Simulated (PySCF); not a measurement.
# C5H3ClO2: magnetic properties

What do calculations give for the magnetic properties of C5H3ClO2 (`O=Cc1ccc(Cl)o1`)?

Computed with PySCF 2.14.0 and routines of our own; the level stands in each step. Atoms count from 0.

### 1 The starting structure

11 atoms, charge 0, multiplicity 1; geometry from: GFN2-xTB.

### 2 Magnetic properties: GIAO wB97X-D/pcSseg-1

The job: settings as JSON, then the geometry in Å.

```
{"job": {"kind": "mag", "xc": "wB97X-D", "basis": "pcSseg-1", "isotopologues": 2}, "charge": 0, "multiplicity": 1}
O      2.877015    -0.631580     0.196382
C      2.081634     0.257997     0.023544
C      0.643067     0.090584     0.003989
C     -0.147775    -1.028095     0.163224
C     -1.481318    -0.600875     0.048278
C     -1.410485     0.751224    -0.173287
Cl    -2.640526     1.893123    -0.403193
O     -0.148384     1.180012    -0.202863
H      2.396785     1.305196    -0.138760
H      0.205794    -2.023140     0.339727
H     -2.370382    -1.191775     0.116996
```

Method: GIAO wB97X-D/pcSseg-1 magnetisability, rotational g tensor and spin-rotation constants, non-relativistic, gas phase.

Run with:

```sh
> OMP_NUM_THREADS=1 python excited_run.py task.json out
```

This one command runs all jobs of the session in turn.

Standard output:

```text
coarse grid: 11088 points
cycle   1  E = -802.4706883565  dE =  2.075e+00  |g| = 1.005e+00  |ddm| = 3.362e+00
cycle   2  E = -802.2126302310  dE =  2.581e-01  |g| = 1.588e+00  |ddm| = 2.817e+00
cycle   3  E = -802.6901043834  dE = -4.775e-01  |g| = 1.218e-01  |ddm| = 1.951e+00
cycle   4  E = -802.6919509740  dE = -1.847e-03  |g| = 9.279e-02  |ddm| = 1.516e-01
cycle   5  E = -802.6935994809  dE = -1.649e-03  |g| = 1.721e-02  |ddm| = 8.227e-02
cycle   6  E = -802.6936949977  dE = -9.552e-05  |g| = 8.009e-03  |ddm| = 3.291e-02
cycle   7  E = -802.6937194133  dE = -2.442e-05  |g| = 2.931e-03  |ddm| = 1.444e-02
cycle   8  E = -802.6937242170  dE = -4.804e-06  |g| = 1.137e-03  |ddm| = 9.387e-03
final grid: 106320 points
cycle   9  E = -802.7654328822  dE = -1.512e-04  |g| = 5.588e-03  |ddm| = 4.870e-02
cycle  10  E = -802.7654354611  dE = -2.579e-06  |g| = 5.157e-03  |ddm| = 1.244e-02
cycle  11  E = -802.7654410560  dE = -5.595e-06  |g| = 6.866e-04  |ddm| = 4.780e-03
cycle  12  E = -802.7654411879  dE = -1.320e-07  |g| = 4.551e-04  |ddm| = 1.375e-03
cycle  13  E = -802.7654412388  dE = -5.094e-08  |g| = 7.238e-05  |ddm| = 6.386e-04
cycle  14  E = -802.7654412425  dE = -3.687e-09  |g| = 4.349e-05  |ddm| = 2.998e-04
cycle  15  E = -802.7654412432  dE = -7.035e-10  |g| = 2.157e-05  |ddm| = 7.184e-05
converged SCF energy = -802.7654412432

Magnetisability tensor (1e-30 J/T^2)
     -854.49        0.18       22.86
        0.18     -825.09     -120.08
       22.86     -120.08    -1530.03
isotropic -1069.87   principal values   -1550.66   -854.01   -804.94
isotropic susceptibility -64.429 1e-6 cm^3/mol

Inertial axes            a          b          c
rot. const./GHz      6.1508     0.9180     0.7988
chi total           -50.785    -49.119    -93.383
chi diamagnetic    -290.118  -1275.610  -1472.100
chi paramagnetic    239.333   1226.490   1378.717
quadrupole/D A      -14.071     11.980      2.091
g nuclear            0.5846     0.5056     0.5159
g electronic        -0.6916    -0.5289    -0.5174
g total             -0.1070    -0.0233    -0.0015

Spin-rotation constants (kHz, H = +C I.J)
atom  isotope        aa         bb         cc
  6   35Cl        0.785      0.312      0.221
  8     1H       -0.463      0.099     -0.069
  9     1H       -0.070      0.021     -0.088
 10     1H       -0.299      0.041     -0.092
  0    17O*      -6.449     -0.609      0.009
  1    13C*       2.722      0.456      0.182
  2    13C*       2.944      0.338      0.178
  3    13C*       2.483      0.364      0.094
  4    13C*       2.225      0.342      0.113
  5    13C*       2.998      0.281      0.200
  7    17O*      -2.645     -0.327     -0.105
* in the singly substituted isotopologue

Isotopologues: g along a, b, c
2H    at 8,9,10            -0.0920    -0.0229    -0.0014
18O   at 0                 -0.1068    -0.0222    -0.0013
```

It took 18 s on 1 thread of AMD EPYC 9R45, shared host; peak memory 0.76 GiB.

From this job:

```
              quantity                      value
       magnetisability           -1070·10⁻³⁰ J/T²
  molar susceptibility         -64.4·10⁻⁶ cm³/mol
rotational g (a, b, c)  -0.1070, -0.0233, -0.0015
```

### 3 Magnetic properties: common gauge origin BHandHLYP/6-31G, grid 4

Settings changed since step 2:

```diff
@@ -1,2 +1,2 @@
-{"job": {"kind": "mag", "xc": "wB97X-D", "basis": "pcSseg-1", "isotopologues": 2}, "charge": 0, "multiplicity": 1}
+{"job": {"kind": "mag", "xc": "BHandHLYP", "basis": "6-31G", "grid": 4, "gauge": [0, 0, 0]}, "charge": 0, "multiplicity": 1}
 O      2.877015    -0.631580     0.196382
```

Level: common gauge origin BHandHLYP/6-31G magnetisability, rotational g tensor and spin-rotation constants, non-relativistic, gas phase.

Standard output:

```text
coarse grid: 11088 points
cycle   1  E = -802.4093411365  dE =  2.247e+00  |g| = 9.066e-01  |ddm| = 3.848e+00
cycle   2  E = -802.1171663835  dE =  2.922e-01  |g| = 1.537e+00  |ddm| = 3.564e+00
cycle   3  E = -802.6187172851  dE = -5.016e-01  |g| = 1.235e-01  |ddm| = 2.427e+00
cycle   4  E = -802.6207806529  dE = -2.063e-03  |g| = 9.193e-02  |ddm| = 2.151e-01
cycle   5  E = -802.6225377501  dE = -1.757e-03  |g| = 1.501e-02  |ddm| = 1.087e-01
cycle   6  E = -802.6225921413  dE = -5.439e-05  |g| = 7.399e-03  |ddm| = 2.907e-02
cycle   7  E = -802.6226105930  dE = -1.845e-05  |g| = 2.036e-03  |ddm| = 1.882e-02
cycle   8  E = -802.6226118094  dE = -1.216e-06  |g| = 9.623e-04  |ddm| = 4.796e-03
final grid: 275376 points
cycle   9  E = -802.5753067615  dE = -4.569e-06  |g| = 2.167e-03  |ddm| = 1.146e-02
cycle  10  E = -802.5753067841  dE = -2.259e-08  |g| = 2.308e-03  |ddm| = 6.242e-03
cycle  11  E = -802.5753080980  dE = -1.314e-06  |g| = 4.280e-04  |ddm| = 3.524e-03
cycle  12  E = -802.5753081370  dE = -3.903e-08  |g| = 1.113e-04  |ddm| = 5.450e-04
cycle  13  E = -802.5753081398  dE = -2.850e-09  |g| = 5.883e-05  |ddm| = 2.286e-04
cycle  14  E = -802.5753081409  dE = -1.072e-09  |g| = 1.314e-05  |ddm| = 8.441e-05
cycle  15  E = -802.5753081410  dE = -6.321e-11  |g| = 5.337e-06  |ddm| = 2.938e-05
converged SCF energy = -802.5753081410

Magnetisability tensor (1e-30 J/T^2)
    -5349.59    -4890.70     1195.01
    -4890.70   -14440.64     -593.80
     1195.01     -593.80   -16909.77
isotropic -12233.33   principal values  -17047.62 -16562.66  -3089.71
isotropic susceptibility -736.708 1e-6 cm^3/mol

Inertial axes            a          b          c
rot. const./GHz      6.1508     0.9180     0.7988
chi total          -186.112   -997.382  -1026.632
chi diamagnetic    -289.518  -1276.635  -1473.575
chi paramagnetic    103.406    279.253    446.943
quadrupole/D A      -16.166     12.645      3.521
g nuclear            0.5846     0.5056     0.5159
g electronic        -0.2988    -0.1204    -0.1677
g total              0.2858     0.3852     0.3482

Spin-rotation constants (kHz, H = +C I.J)
atom  isotope        aa         bb         cc
  6   35Cl        0.704      0.360      0.290
  8     1H        1.231     -0.325     -0.301
  9     1H        1.811     -0.082     -0.012
 10     1H        2.316     -0.168     -0.030
  0    17O*      -6.207     -0.846     -0.053
  1    13C*       2.274      0.309     -0.052
  2    13C*       2.101      0.107     -0.062
  3    13C*       2.026      0.168     -0.053
  4    13C*       1.906      0.131     -0.046
  5    13C*       2.208     -0.004     -0.141
  7    17O*      -2.390     -0.182     -0.023
* in the singly substituted isotopologue
```

Wall time 5.9 s (1 thread of AMD EPYC 9R45, shared host); peak memory 0.51 GiB.

It converged, yet the result is unsound: a common gauge origin replaces GIAOs, so the magnetic properties depend on where the origin lies.

### 4 Magnetic properties: GIAO wB97X/6-31G*

Settings changed since step 3:

```diff
@@ -1,2 +1,2 @@
-{"job": {"kind": "mag", "xc": "BHandHLYP", "basis": "6-31G", "grid": 4, "gauge": [0, 0, 0]}, "charge": 0, "multiplicity": 1}
+{"job": {"kind": "mag", "xc": "wB97X", "basis": "6-31G*", "scf": {"aux": "cc-pvdz-ri", "max_cycle": 51}}, "charge": 0, "multiplicity": 1}
 O      2.877015    -0.631580     0.196382
```

Method: GIAO wB97X/6-31G* magnetisability, rotational g tensor and spin-rotation constants, non-relativistic, gas phase.

Standard output:

```text
final grid: 106320 points
cycle   1  E = -802.6277316466  dE =  2.183e+00  |g| = 9.951e-01  |ddm| = 3.699e+00
cycle   2  E = -802.4654822039  dE =  1.622e-01  |g| = 1.430e+00  |ddm| = 2.380e+00
cycle   3  E = -802.8611133226  dE = -3.956e-01  |g| = 1.069e-01  |ddm| = 1.469e+00
cycle   4  E = -802.8630859606  dE = -1.973e-03  |g| = 8.084e-02  |ddm| = 1.655e-01
cycle   5  E = -802.8645554562  dE = -1.469e-03  |g| = 1.669e-02  |ddm| = 8.325e-02
cycle   6  E = -802.8646814931  dE = -1.260e-04  |g| = 7.534e-03  |ddm| = 3.672e-02
cycle   7  E = -802.8647095165  dE = -2.802e-05  |g| = 3.066e-03  |ddm| = 1.655e-02
cycle   8  E = -802.8647152809  dE = -5.764e-06  |g| = 1.161e-03  |ddm| = 8.911e-03
cycle   9  E = -802.8647158270  dE = -5.461e-07  |g| = 2.977e-04  |ddm| = 2.164e-03
cycle  10  E = -802.8647159092  dE = -8.224e-08  |g| = 1.383e-04  |ddm| = 9.607e-04
cycle  11  E = -802.8647159177  dE = -8.424e-09  |g| = 5.148e-05  |ddm| = 2.819e-04
cycle  12  E = -802.8647159190  dE = -1.320e-09  |g| = 1.454e-05  |ddm| = 1.258e-04
cycle  13  E = -802.8647159191  dE = -1.164e-10  |g| = 5.130e-06  |ddm| = 3.922e-05
converged SCF energy = -802.8647159191

Magnetisability tensor (1e-30 J/T^2)
     -838.66      -11.23       25.18
      -11.23     -825.25     -119.96
       25.18     -119.96    -1527.16
isotropic -1063.69   principal values   -1547.84   -843.90   -799.33
isotropic susceptibility -64.057 1e-6 cm^3/mol

Inertial axes            a          b          c
rot. const./GHz      6.1508     0.9180     0.7988
chi total           -49.470    -49.487    -93.213
chi diamagnetic    -288.394  -1273.026  -1469.909
chi paramagnetic    238.924   1223.539   1376.696
quadrupole/D A      -13.321     11.271      2.050
g nuclear            0.5846     0.5056     0.5159
g electronic        -0.6904    -0.5277    -0.5166
g total             -0.1058    -0.0220    -0.0007

Spin-rotation constants (kHz, H = +C I.J)
atom  isotope        aa         bb         cc
  6   35Cl        0.656      0.272      0.198
  8     1H       -0.466      0.094     -0.072
  9     1H       -0.098      0.015     -0.092
 10     1H       -0.332      0.035     -0.095
  0    17O*      -5.893     -0.558      0.019
  1    13C*       2.503      0.411      0.160
  2    13C*       2.665      0.301      0.155
  3    13C*       2.231      0.324      0.079
  4    13C*       1.995      0.301      0.096
  5    13C*       2.699      0.252      0.176
  7    17O*      -2.380     -0.290     -0.091
* in the singly substituted isotopologue
```

It took 11 s on 1 thread of AMD EPYC 9R45, shared host; peak memory 0.55 GiB.

It converged, yet the result is unsound: the fitting basis cc-pvdz-ri is not made for Coulomb and exchange fitting here.

### 5 Results

| quantity | value |
| --- | --- |
| magnetisability (step 2, GIAO wB97X-D/pcSseg-1) | -1070·10⁻³⁰ J/T² |
| molar susceptibility (step 2, GIAO wB97X-D/pcSseg-1) | -64.4·10⁻⁶ cm³/mol |
| rotational g (a, b, c) (step 2, GIAO wB97X-D/pcSseg-1) | -0.1070, -0.0233, -0.0015 |
| runs | 0 failed, 2 ended on unsound input |

What this shows: The values above hold for this geometry and these levels alone. Vibrational averaging and real surroundings are missing from these values.
